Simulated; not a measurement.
# NbSiO4: what a guessed cell relaxes into, part 3 of 4

Aim: relax a trial structure of NbSiO4 and see where it ends.

DFT PBE, scalar-relativistic, plane waves, PAW. The steps go on from the part before.

## (4) Full relaxation

The end of the coarse run is made exact in the group found at a tolerance of 0.06 Å and reduced to its primitive cell.

The input, input.yaml:

```yaml
crystal:
  lattice:
    - [5.1905929945, 0.0, 0.0]
    - [0.0, 5.1905929945, 0.0]
    - [0.0, 0.0, 5.2730377097]
  atoms:
    - { symbol: Nb, position: [0.5, 0.5, 0.0] }
    - { symbol: Si, position: [0.5, 0.5, 0.5] }
    - { symbol: O, position: [0.8743425803, 0.5, 0.0] }
    - { symbol: O, position: [0.1256574197, 0.5, 0.0] }
    - { symbol: O, position: [0.5, 0.8743425803, 0.0] }
    - { symbol: O, position: [0.5, 0.1256574197, 0.0] }
basis:
  ecutwfc: 420
kpoints:
  mp_grid: { grid: [8, 8, 8] }
hamiltonian:
  xc: pbe
scf:
  occupations: { method: gaussian, width: 0.1 }
output:
  forces: true
  stress: true
  eigenvalues: true
  write_density: true
  write_potential: true
  elf: true
  volumetric_format: npy
relax:
  adjacent_minimum: "off"
  f_tol: 0.01
  max_steps: 80
  cell: { stress_tol: 0.05 }
```

Launch:

```console
$ dft run input.yaml --threads 1 --pin off --max-ram 2560MiB --backend cpu --events-out ev --progress --plain --runs-dir out
```

Log:

```text
Warning: RAYON_NUM_THREADS=1 ignored (pool sized by the plan → 1); use --threads N
Engine: dft, x86_64-unknown-linux-gnu
Pseudopotentials: kind: paw
Pseudopotential: Nb, paw, valence charge 13, recommended cutoff 420 eV (normal), Nb.paw
Pseudopotential: Si, paw, valence charge 4, recommended cutoff 420 eV (normal), Si.paw
Pseudopotential: O, paw, valence charge 6, recommended cutoff 420 eV (normal), O.paw
Functional definition: PBE
  parameter kappa = 0.804
  parameter beta = 0.06672455060314922
  exchange = pbe_x(kappa = kappa, mu = beta*pi^2/3)
  correlation = pbe_c(beta = beta)
Crystal: 6 atoms, lattice volume = 142.068 Å³
Basis set: ecut = 420 eV, 2809 PW (Γ), exchange–correlation on 72×72×72 points (8 copies of the dense FFT grid, shifted against one another)
Bands: 27, of which v1, the nominal top of the filled ones, is band 21 counted from 1 (20 counted from 0)
Symmetry: 16 space group operations
Space group: P4/mmm (ITA 123), of the structure as read, at distance tolerance 5.2e-5 Å
k-points: 75 of 512
Non-local potential: Nb, projectors of the file, l = 0: 3, l = 1: 2, l = 2: 2, l = 3: 1
Non-local potential: Si, projectors of the file, l = 0: 2, l = 1: 2, l = 2: 2
Non-local potential: O, projectors of the file, l = 0: 2, l = 1: 2, l = 2: 1
PAW form: soft (Blöchl's): semilocal exchange-correlation on the pseudo side does not see the compensation charge
PAW one-centre angular grid: Nb, 590 points (default); XC on 64 Gauss nodes
PAW one-centre angular grid: Si, 110 points (default); XC on 64 Gauss nodes
PAW one-centre angular grid: O, 110 points (default); XC on 64 Gauss nodes
Initial density: superposition of atomic densities (neutral atoms: chi_scale 0, normalization atom), corrected by the library's trained network
Initial wavefunctions: pseudopotential atomic-orbital guess
Functional: x = pbe(κ = 0.804, μ = 0.2195149727645171), c = pbe(β = 0.06672455060314922)
SCF iter   1: F=—  HF=-7448.871279 eV  |F-HF|=—  |Δ(HF+E_count)|=         —  Δρ=1.31e-2  dr2=2.40e-1  ethr=1.77e-3  ⟨swp⟩=6.1  Hψ=9656  notcnv=0
preconditioner: auto → LDOS  [metal: Δε(μ)=0.004 eV  Ē_g=8.768 eV  σ=0.100 eV  W_gap=0.03  n_scr=26 (ndim 8)  ℏωp=16.8 eV  f_vac=0.335  D(μ)=2.55/eV (n_scr^D=18)  β→1.0]
SCF iter   2: F=—  HF=-7448.855903 eV  |F-HF|=—  |Δ(HF+E_count)|=   1.54e-2  Δρ=8.57e-3  dr2=1.88e-1  ethr=5.84e-4  ⟨swp⟩=2.9  Hψ=4104  notcnv=0  defer=92
SCF iter   3: F=—  HF=-7448.824973 eV  |F-HF|=—  |Δ(HF+E_count)|=   3.09e-2  Δρ=2.88e-3  dr2=2.20e-2  ethr=4.60e-4  ⟨swp⟩=2.6  Hψ=3435  notcnv=0  defer=92
SCF iter   4: F=—  HF=-7448.822597 eV  |F-HF|=—  |Δ(HF+E_count)|=   2.38e-3  Δρ=5.57e-4  dr2=1.21e-3  ethr=5.35e-5  ⟨swp⟩=2.0  Hψ=2412  notcnv=0  defer=92
SCF iter   5: F=—  HF=-7448.822679 eV  |F-HF|=—  |Δ(HF+E_count)|=   8.18e-5  Δρ=1.83e-4  dr2=8.30e-5  ethr=2.94e-6  ⟨swp⟩=2.4  Hψ=2817  notcnv=0  defer=92
SCF iter   6: F=—  HF=-7448.821536 eV  |F-HF|=—  |Δ(HF+E_count)|=   1.14e-3  Δρ=3.83e-5  dr2=2.27e-6  ethr=2.02e-7  ⟨swp⟩=2.0  Hψ=3467  notcnv=0  defer=92
SCF iter   7: F=—  HF=-7448.821537 eV  |F-HF|=—  |Δ(HF+E_count)|=   1.53e-6  Δρ=1.13e-5  dr2=2.65e-7  ethr=5.53e-9  ⟨swp⟩=2.0  Hψ=2728  notcnv=0  defer=92
SCF iter   8: F=-7448.821537 eV  HF=-7448.821537 eV  |F-HF|=8.04e-9  |Δ(HF+E_count)|=   1.12e-7  Δρ=2.87e-6  dr2=2.18e-8  ethr=2.44e-10  ⟨swp⟩=14.3  Hψ=14448  notcnv=0
SCF 1 converged in 8 iterations: F = -7448.821537 eV  dr2 = 2.18e-8
relax step   1: F+E_penalty+E_count = -7448.82153746 eV  Δ(F+E_penalty+E_count) = +0.000e0 eV  max|allowed force component| = 4.791e-2 eV/Å  Δτ_max = 0.0000 Å  P = +0.537 GPa  Ω = 142.068 Å³  (8 SCF iters, dr2 threshold 1.00e-7 eV, accepted)
Crystal: 6 atoms, lattice volume = 143.220 Å³
Initial density: handed on by an earlier stage of this run
Initial wavefunctions: those handed on with the density
iter 1 solved again at ethr=7.24e-6 eV; its pass at ethr=3.10e-3 eV (dr2=2.97e-3 eV) is discarded
SCF iter   1: F=—  HF=-7448.822257 eV  |F-HF|=—  |Δ(HF+E_count)|=         —  Δρ=1.01e-3  dr2=3.16e-3  ethr=7.24e-6  ⟨swp⟩=2.1  Hψ=10897  notcnv=0
preconditioner: auto → LDOS  [metal: Δε(μ)=0.020 eV  Ē_g=8.736 eV  σ=0.100 eV  W_gap=0.11  n_scr=26 (ndim 8)  ℏωp=16.7 eV  f_vac=0.345  D(μ)=3.08/eV (n_scr^D=18)  β→1.0]
SCF iter   2: F=—  HF=-7448.821970 eV  |F-HF|=—  |Δ(HF+E_count)|=   2.87e-4  Δρ=1.12e-3  dr2=3.32e-3  ethr=7.24e-6  ⟨swp⟩=2.0  Hψ=3195  notcnv=0
SCF iter   3: F=—  HF=-7448.821586 eV  |F-HF|=—  |Δ(HF+E_count)|=   3.85e-4  Δρ=2.44e-4  dr2=1.42e-4  ethr=7.24e-6  ⟨swp⟩=2.2  Hψ=2999  notcnv=0
SCF iter   4: F=—  HF=-7448.820401 eV  |F-HF|=—  |Δ(HF+E_count)|=   1.18e-3  Δρ=6.70e-5  dr2=1.51e-5  ethr=3.46e-7  ⟨swp⟩=2.6  Hψ=3322  notcnv=0
SCF iter   5: F=—  HF=-7448.820404 eV  |F-HF|=—  |Δ(HF+E_count)|=   2.93e-6  Δρ=2.62e-5  dr2=1.32e-6  ethr=3.68e-8  ⟨swp⟩=2.0  Hψ=2797  notcnv=0
SCF iter   6: F=-7448.820405 eV  HF=-7448.820404 eV  |F-HF|=4.89e-8  |Δ(HF+E_count)|=   5.26e-8  Δρ=6.45e-6  dr2=4.52e-8  ethr=1.46e-9  ⟨swp⟩=11.0  Hψ=15226  notcnv=0
SCF 2 converged in 6 iterations: F = -7448.820405 eV  dr2 = 4.52e-8
relax step   2: F+E_penalty+E_count = -7448.82040451 eV  Δ(F+E_penalty+E_count) = +1.133e-3 eV  max|allowed force component| = 6.730e-2 eV/Å  Δτ_max = 0.0002 Å  P = +0.008 GPa  Ω = 143.220 Å³  energy of the carried Pulay correction = -2.639e-3 eV  (6 SCF iters, dr2 threshold 6.00e-7 eV, accepted)
Crystal: 6 atoms, lattice volume = 143.111 Å³
iter 1 solved again at ethr=1.10e-7 eV; its pass at ethr=3.10e-3 eV (dr2=4.52e-5 eV) is discarded
SCF iter   1: F=—  HF=-7448.822005 eV  |F-HF|=—  |Δ(HF+E_count)|=         —  Δρ=2.45e-4  dr2=5.95e-5  ethr=1.10e-7  ⟨swp⟩=2.0  Hψ=10644  notcnv=0
preconditioner: auto → LDOS  [metal: Δε(μ)=0.021 eV  Ē_g=8.720 eV  σ=0.100 eV  W_gap=0.12  n_scr=26 (ndim 8)  ℏωp=16.7 eV  f_vac=0.343  D(μ)=3.12/eV (n_scr^D=18)  β→1.0]
SCF iter   2: F=—  HF=-7448.820817 eV  |F-HF|=—  |Δ(HF+E_count)|=   1.19e-3  Δρ=1.66e-4  dr2=3.96e-5  ethr=1.10e-7  ⟨swp⟩=2.0  Hψ=3537  notcnv=0
SCF iter   3: F=—  HF=-7448.820816 eV  |F-HF|=—  |Δ(HF+E_count)|=   1.56e-6  Δρ=3.66e-5  dr2=3.32e-6  ethr=9.66e-8  ⟨swp⟩=2.2  Hψ=3014  notcnv=0
SCF iter   4: F=-7448.820815 eV  HF=-7448.820815 eV  |F-HF|=2.65e-8  |Δ(HF+E_count)|=   4.32e-7  Δρ=7.25e-6  dr2=6.95e-8  ethr=6.90e-10  ⟨swp⟩=9.0  Hψ=14920  notcnv=0
SCF 3 converged in 4 iterations: F = -7448.820815 eV  dr2 = 6.95e-8
relax step   3: F+E_penalty+E_count = -7448.82081543 eV  Δ(F+E_penalty+E_count) = -4.109e-4 eV  max|allowed force component| = 1.162e-2 eV/Å  Δτ_max = 0.0005 Å  P = +0.012 GPa  Ω = 143.111 Å³  energy of the carried Pulay correction = -2.390e-3 eV  (4 SCF iters, dr2 threshold 2.83e-7 eV, accepted)
[... 8 lines left out ...]
relax step   4: F+E_penalty+E_count = -7448.82082156 eV  Δ(F+E_penalty+E_count) = -6.125e-6 eV  max|allowed force component| = 3.778e-4 eV/Å  Δτ_max = 0.0001 Å  P = +0.001 GPa  Ω = 143.111 Å³  energy of the carried Pulay correction = -2.389e-3 eV  (5 SCF iters, dr2 threshold 8.43e-9 eV, accepted)
[... 11 lines left out ...]
relax step   5: F+E_penalty+E_count = -7448.82337063 eV  Δ(F+E_penalty+E_count) = -2.549e-3 eV  max|allowed force component| = 6.341e-4 eV/Å  Δτ_max = 0.0000 Å  P = +0.031 GPa  Ω = 143.111 Å³  stress off target by 8.30e-2 GPa  SCF on the basis re-selected at this cell (its energy is not comparable with the rows above)  (7 SCF iters)
[... 9 lines left out ...]
relax step   6: F+E_penalty+E_count = -7448.82317694 eV  Δ(F+E_penalty+E_count) = +1.937e-4 eV  max|allowed force component| = 9.068e-3 eV/Å  Δτ_max = 0.0002 Å  P = +0.015 GPa  Ω = 143.193 Å³  energy of the carried Pulay correction = -2.251e-4 eV  (5 SCF iters, dr2 threshold 1.72e-8 eV, accepted)
iter 1 solved again at ethr=9.24e-8 eV; its pass at ethr=3.10e-3 eV (dr2=3.79e-5 eV) is discarded
SCF iter   1: F=—  HF=-7448.824524 eV  |F-HF|=—  |Δ(HF+E_count)|=         —  Δρ=2.75e-5  dr2=3.18e-7  ethr=9.24e-8  ⟨swp⟩=3.5  Hψ=15428  notcnv=0
preconditioner: auto → LDOS  [metal: Δε(μ)=0.021 eV  Ē_g=8.718 eV  σ=0.100 eV  W_gap=0.12  n_scr=26 (ndim 8)  ℏωp=16.7 eV  f_vac=0.343  D(μ)=3.13/eV (n_scr^D=18)  β→1.0]
SCF iter   2: F=—  HF=-7448.823436 eV  |F-HF|=—  |Δ(HF+E_count)|=   1.09e-3  Δρ=2.68e-5  dr2=1.02e-6  ethr=7.75e-10  ⟨swp⟩=3.0  Hψ=4949  notcnv=0
SCF iter   3: F=—  HF=-7448.823436 eV  |F-HF|=—  |Δ(HF+E_count)|=   7.73e-8  Δρ=1.19e-5  dr2=5.37e-8  ethr=7.75e-10  ⟨swp⟩=2.2  Hψ=3082  notcnv=0
SCF iter   4: F=—  HF=-7448.823435 eV  |F-HF|=—  |Δ(HF+E_count)|=   4.04e-7  Δρ=7.25e-6  dr2=3.89e-8  ethr=1.31e-10  ⟨swp⟩=1.4  Hψ=2055  notcnv=0
SCF iter   5: F=—  HF=-7448.823436 eV  |F-HF|=—  |Δ(HF+E_count)|=   4.41e-7  Δρ=2.01e-6  dr2=3.89e-9  ethr=9.49e-11  ⟨swp⟩=2.0  Hψ=3324  notcnv=0
SCF iter   6: F=—  HF=-7448.823436 eV  |F-HF|=—  |Δ(HF+E_count)|=  9.84e-10  Δρ=1.36e-6  dr2=1.38e-9  ethr=9.48e-12  ⟨swp⟩=1.0  Hψ=2026  notcnv=0
SCF iter   7: F=-7448.823436 eV  HF=-7448.823436 eV  |F-HF|=2.09e-11  |Δ(HF+E_count)|=  4.29e-10  Δρ=2.69e-7  dr2=5.12e-11  ethr=1.00e-12  ⟨swp⟩=5.9  Hψ=10487  notcnv=0
SCF 7 converged in 7 iterations: F = -7448.823436 eV  dr2 = 5.12e-11
relax step   7: F+E_penalty+E_count = -7448.82343578 eV  Δ(F+E_penalty+E_count) = -2.588e-4 eV  max|allowed force component| = 9.124e-3 eV/Å  Δτ_max = 0.0000 Å  P = +0.016 GPa  Ω = 143.193 Å³  stress off target by 2.35e-2 GPa  SCF on the basis re-selected at this cell (its energy is not comparable with the rows above)  (7 SCF iters)
basis re-selected at this cell: Δ(F+E_penalty+E_count) = -2.588e-4 eV, ΔP = +0.001 GPa vs the last step (what re-selecting the basis moved, of the pressure what is left beyond the Pulay correction that the steps carried, after the strain that the cell walked since its last selection, with what the two solves' SCF thresholds leave and, on support functions, any second-order correction that the steps lacked; it is no measure of the basis error at this ecutwfc). This SCF's stress stands 2.35e-2 GPa from its target on what of the cell is left free (relax.cell.stress_tol is 5.00e-2 GPa) and its largest allowed force component is 9.12e-3 eV/Å (relax.f_tol is 1.00e-2 eV/Å): within both
WARN: The input density's exchange-correlation potential varies sharply where the density is thin. Do not read a vacuum level from v_tot or v_xc, or from such a field of the output density. On a cell that repeats whose density bears no net charge and no dipole along the vacuum's axis use v_es (v_loc + v_h of the components); under efield.dipole_correction with no amplitude use v_es + v_field, which holds any external_charges[].barrier, or the levels of the report's work_function block, which leave it out; under a non-zero efield.amplitude the vacuum is tilted and has no level; on a cell that repeats and bears such a dipole with no correction it is tilted too, and efield.dipole_correction with no amplitude gives each side of its ramp a level where efield: is served; in a cell that repeats whose density bears a net charge (total_charge, or a fill off its count) it is curved and has none; of a slab under crystal.periodic whose density bears no net charge use v_es, which has a level on each side, short of where the two are joined; of another it falls or rises all the way out and has none; of a slab beside external_charges read slab_vacuum_level instead, which it has where they leave it neutral. The grid or the basis barely resolves most such structure, and the values can differ between equally converged runs; as a rule a tighter scf.convergence.dr2_threshold does not remove it. Where the density itself ripples (under the LDA too) a higher basis.ecutwfc lessens it. The files hold the spikes' plane waves up to the density's cutoff. Files: v_tot and the like, and their columns of v_z.tsv (output.write_potential); v_xc and the like, and their columns of v_comp_z.tsv (output.write_potential_components); where files of the output density stand in their place, no point of their own thin density is over the threshold below, and this is of outcome.potential() and, of a run that writes arrays (npy), the arrays of these names. Measured: with its Gaussian average of σ = 0.25 Å subtracted twice, the exchange-correlation potential is over 0.1 eV at 535 of the grid points where the equally averaged density (valence and model cores) is under 1e-3 e/Å³, and 1.64 eV at the most among them, at an averaged density of 7.4e-4 e/Å³. See output.write_potential in the manual, Limitations
SCF converged after 7 iterations
Free energy (F): -7448.823436 eV
Harris-Foulkes:  -7448.823436 eV  (|F-HF|=2.09e-11)
Internal energy: -7448.807783 eV  (E = F + TS)
E sigma→0 (E₀):  -7448.815609 eV
Entropy (-TS):   -0.015653 eV (-2.609 meV/atom)
Fermi energy:    2.450318 eV
--- Per-component energies (eV) ---
  E_band       = -496.427780
  E_kinetic    = 1122.363727
  E_local      = -4939.890281  (includes V_loc(G=0)·N_el)
  E_nonlocal   = 338.249653
  E_hartree    = 1928.338488
  E_xc         = -516.908629
  E_vxc        = -624.068730  (∫ρ·V_xc dr)
  E_paw        = -4215.998346  (= ΣΔE_a)
  E_vpaw       = -249.768847  (= ΣTr[D̂ρ^β])
  E_aug_tail   = 0.009640  (compensation charges beyond the density's cutoff)
  E_ewald      = -1164.972036
  E_smearing   = -0.015653  (= −TS)
  E_closure    = -0.000000  (closes the sum)
  Σ components = -7448.823436   (vs F -7448.823436, Δ=0.00e0)
--- Forces (eV/Å), atoms counted from 1 ---
  atom   1  Nb    -0.00000000    -0.00000000     0.00000000
  atom   2  Si    -0.00000000    -0.00000000     0.00000000
  atom   3  O      0.00912390    -0.00000000     0.00000000
  atom   4  O     -0.00912390     0.00000000     0.00000000
  atom   5  O      0.00000000     0.00912390     0.00000000
  atom   6  O     -0.00000000    -0.00912390     0.00000000
  max |Σ_I F_I| component: 4.16e-17 eV/Å
--- Stress (GPa, compression-positive) ---
        0.012808       0.000000       0.000000
        0.000000       0.012808       0.000000
        0.000000       0.000000       0.023479
  P = ⅓ Tr σ = 0.0164 GPa (0.164 kbar)
--- Band table (eV; the first three rows and the last of 75) ---
  k-point 0: bands = ["-53.7892", "-30.2121", "-30.2121", "-29.6023", "-22.4841", "-22.4176", "-12.8867", "-12.8867", "-8.0551", "-7.7835", "-4.9644", "-4.4307", "-4.0592", "-3.9679", "-3.9679", "-1.5896", "-0.7769", "-0.7769", "2.1350", "2.5518", "2.9241", "2.9241", "4.3516", "4.8861", "4.8861", "6.0984", "6.6096"]
  k-point 1: bands = ["-53.7892", "-30.2121", "-30.2121", "-29.6027", "-22.4841", "-22.4176", "-12.8866", "-12.8866", "-8.0550", "-7.7810", "-4.9971", "-4.3063", "-4.0630", "-3.9673", "-3.9673", "-1.5886", "-0.8221", "-0.8221", "1.7521", "2.1349", "3.0150", "3.0150", "4.9487", "4.9487", "5.1925", "6.0988", "6.7928"]
  k-point 2: bands = ["-53.7892", "-30.2121", "-30.2121", "-29.6036", "-22.4839", "-22.4175", "-12.8861", "-12.8861", "-8.0547", "-7.7745", "-5.0501", "-4.0715", "-3.9945", "-3.9655", "-3.9655", "-1.5862", "-0.9240", "-0.9240", "0.5880", "2.1347", "3.2167", "3.2167", "5.1432", "5.1432", "6.1003", "6.2883", "7.5150"]
  k-point 74: bands = ["-53.7891", "-30.2446", "-30.2446", "-29.6044", "-22.1734", "-22.1734", "-14.2494", "-14.1610", "-5.7125", "-5.7125", "-5.1234", "-4.6629", "-4.6629", "-4.2809", "-3.3747", "-0.7138", "0.8906", "1.1093", "1.1093", "1.1322", "1.9040", "1.9040", "3.5456", "3.9956", "4.5954", "4.5954", "5.4236"]
--- Relaxed structure (5 steps of the walk, 5 accepted, 2 SCFs on fresh bases) ---
  F+E_penalty+E_count = -7448.82343578 eV   max|allowed force component| = 9.124e-3 eV/Å   (the final SCF, on the basis selected at the relaxed cell)
  cell:  # Å, volume = 143.1934 Å³
    - [5.1992257573648955, -5.9869992950787186e-36, 0.0]
    - [-5.9869992950787186e-36, 5.1992257573648955, 0.0]
    - [0.0, 0.0, 5.297191676828077]
  atoms:
    - { symbol: Nb, position: [0.5, 0.5, 0.0] }
    - { symbol: Si, position: [0.5, 0.5, 0.49999999999999994] }
    - { symbol: O, position: [0.8742353945673164, 0.5, 0.0] }
    - { symbol: O, position: [0.12576460543268345, 0.5, 0.0] }
    - { symbol: O, position: [0.5, 0.8742353945673164, 0.0] }
    - { symbol: O, position: [0.5, 0.12576460543268345, 0.0] }
```

Wall time 4.2 min (1 thread of Intel Xeon at 2.50GHz (Skylake/Cascade Lake), shared host); peak memory 0.57 GiB.

The steps of the relaxation:

```
step  E - E(step 1) (eV/cell)  largest force component (eV/Å)  pressure (GPa)  volume (Å³)
   1                   0.0000                          0.0479            0.54       142.07
   2                   0.0011                          0.0673            0.01       143.22
   3                   0.0007                          0.0116            0.01       143.11
   4                   0.0007                          0.0004            0.00       143.11
   5                  -0.0018                          0.0006            0.03       143.11
   6                  -0.0016                          0.0091            0.02       143.19
   7                  -0.0019                          0.0091            0.02       143.19
```

Step 1 is the start. Steps 5, 7 each repeat the geometry before them on a plane-wave basis chosen anew, so the energy can jump there without any move.

|  | before | after | change |
| --- | --- | --- | --- |
| a (Å) | 5.191 | 5.199 | +0.2 % |
| b (Å) | 5.191 | 5.199 | +0.2 % |
| c (Å) | 5.273 | 5.297 | +0.5 % |
| volume (Å³/atom) | 23.68 | 23.87 | +0.8 % |
| shortest distance (Å) | 1.304 | 1.308 | +0.3 % |
| space group (0.01 Å) | P4/mmm | P4/mmm | same |

Forces and stress were held to the start's 16 operations: a distortion of lower symmetry was not tested.

Density in a lattice plane of the grid's cell (edges 5.20 and 5.30 Å, at 0.500 of the third edge), which holds Nb and Si and O.

Values in e/Å³, 12 rows by 12 columns:
```
1.27 2.93 3.30 0.94 0.75 3.20 4.67 3.20 0.75 0.94 3.30 2.93
0.25 0.41 0.47 0.26 0.26 0.75 1.27 0.75 0.26 0.26 0.47 0.41
0.04 0.06 0.08 0.10 0.17 0.32 0.42 0.32 0.17 0.10 0.08 0.06
0.01 0.01 0.03 0.08 0.22 0.42 0.52 0.42 0.22 0.08 0.03 0.01
0.01 0.01 0.03 0.11 0.28 0.37 0.29 0.37 0.28 0.11 0.03 0.01
0.01 0.01 0.03 0.12 0.29 0.22 0.04 0.22 0.29 0.12 0.03 0.01
0.01 0.01 0.03 0.11 0.28 0.37 0.29 0.37 0.28 0.11 0.03 0.01
0.01 0.01 0.03 0.08 0.22 0.42 0.52 0.42 0.22 0.08 0.03 0.01
0.04 0.06 0.08 0.10 0.17 0.32 0.42 0.32 0.17 0.10 0.08 0.06
0.25 0.41 0.47 0.26 0.26 0.75 1.27 0.75 0.26 0.26 0.47 0.41
1.27 2.93 3.30 0.94 0.75 3.20 4.67 3.20 0.75 0.94 3.30 2.93
2.73 5.41 6.39 1.70 1.26 4.77 4.17 4.77 1.26 1.70 6.39 5.41
```
Columns run along the first of these edges and rows up along the second, over one cell in 12 and 12 even steps from the bottom left corner. Atoms in the plane (fractional): Nb at (0.50, 0.00), Si at (0.50, 0.50), O at (0.87, 0.00), O at (0.13, 0.00).

ELF in the same plane.

Values, 12 rows by 12 columns:
```
0.53 0.71 0.83 0.59 0.25 0.75 0.67 0.75 0.25 0.59 0.83 0.71
0.18 0.56 0.71 0.36 0.14 0.37 0.52 0.37 0.14 0.36 0.71 0.56
0.03 0.11 0.16 0.15 0.37 0.53 0.57 0.53 0.37 0.15 0.16 0.11
0.00 0.01 0.06 0.36 0.78 0.90 0.91 0.90 0.78 0.36 0.06 0.01
0.01 0.04 0.25 0.63 0.80 0.72 0.62 0.72 0.80 0.63 0.25 0.04
0.02 0.08 0.36 0.67 0.73 0.52 0.71 0.52 0.73 0.67 0.36 0.08
0.01 0.04 0.25 0.63 0.80 0.72 0.62 0.72 0.80 0.63 0.25 0.04
0.00 0.01 0.06 0.36 0.78 0.90 0.91 0.90 0.78 0.36 0.06 0.01
0.03 0.11 0.16 0.15 0.37 0.53 0.57 0.53 0.37 0.15 0.16 0.11
0.18 0.56 0.71 0.36 0.14 0.37 0.52 0.37 0.14 0.36 0.71 0.56
0.53 0.71 0.83 0.59 0.25 0.75 0.67 0.75 0.25 0.59 0.83 0.71
0.77 0.30 0.48 0.58 0.34 0.70 0.03 0.70 0.34 0.58 0.48 0.30
```
Columns run along the first of these edges and rows up along the second, over one cell in 12 and 12 even steps from the bottom left corner. Atoms in the plane (fractional): Nb at (0.50, 0.00), Si at (0.50, 0.50), O at (0.87, 0.00), O at (0.13, 0.00).

Both are smooth fields of the valence electrons: close to the nuclei they are not physical.

The highest ELF values outside the cores: 0.91 on the Si–Nb line, 0.9 Å from Si; 0.90 beside O, off the lines to its neighbours, 0.6 Å from O; 0.77 on the O–O line, 0.7 Å from O.

(Continued in part 4 of 4.)
